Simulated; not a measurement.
# Tl2O: the cost of one run

Method: DFT PBE, scalar-relativistic, plane waves, PAW.

2 further runs of the same task are left out: 1 that didn't finish, 1 set aside as unsound or not needed.

## (1) The structure to begin with

The structure is hexagonal, space group P6/mmm (No. 191). Conventional cell: a = 4.911 Å, b = 4.911 Å, c = 3.478 Å, α = 90.00°, β = 90.00°, γ = 120.00°. Around Tl (site symmetry -6m2) lie 5 Tl at 2.84 to 3.48 Å and 6 O at 3.33 Å. O (site symmetry 6/mmm) has 12 Tl at 3.33 Å as nearest neighbours.

Structure file:

```
Tl O
1.0
     4.91093    0.00000    0.00000
    -2.45546    4.25299    0.00000
     0.00000    0.00000    3.47832
Tl O
2 1
Cartesian
  2.4555 1.4177 1.7392
  0.0000 2.8353 1.7392
  0.0000 0.0000 0.0000
```

Recipe of the guess: species swapped into a database cell of HoCd2 (P6/mmm, No. 191), with O on the Ho sites and Tl on the Cd sites. Its size is a rough estimate.

## (2) The guess as it stands, on a coarse mesh

File input.yaml:

```yaml
crystal:
  lattice:
    - [4.9109295, 0.0, 0.0]
    - [-2.45546475, 4.2529897, 0.0]
    - [0.0, 0.0, 3.47831841]
  atoms:
    - { symbol: Tl, position: [0.66666667, 0.33333333, 0.5] }
    - { symbol: Tl, position: [0.33333333, 0.66666667, 0.5] }
    - { symbol: O, position: [0.0, 0.0, 0.0] }
basis:
  ecutwfc: 420
kpoints:
  mp_grid: { grid: [6, 6, 6] }
hamiltonian:
  xc: pbe
scf:
  occupations: { method: gaussian, width: 0.1 }
  lower_state_search: "off"
output:
  forces: true
  stress: true
  eigenvalues: true
```

Started as:

```console
> dft run input.yaml --threads 1 --pin off --max-ram 2048MiB --backend cpu --events-out ev --progress --plain --runs-dir out
```

Q: Estimate wall time and peak memory on 1 thread of Arm Neoverse V2, shared host.

About 1.7 s, with a peak of 0.32 GiB.
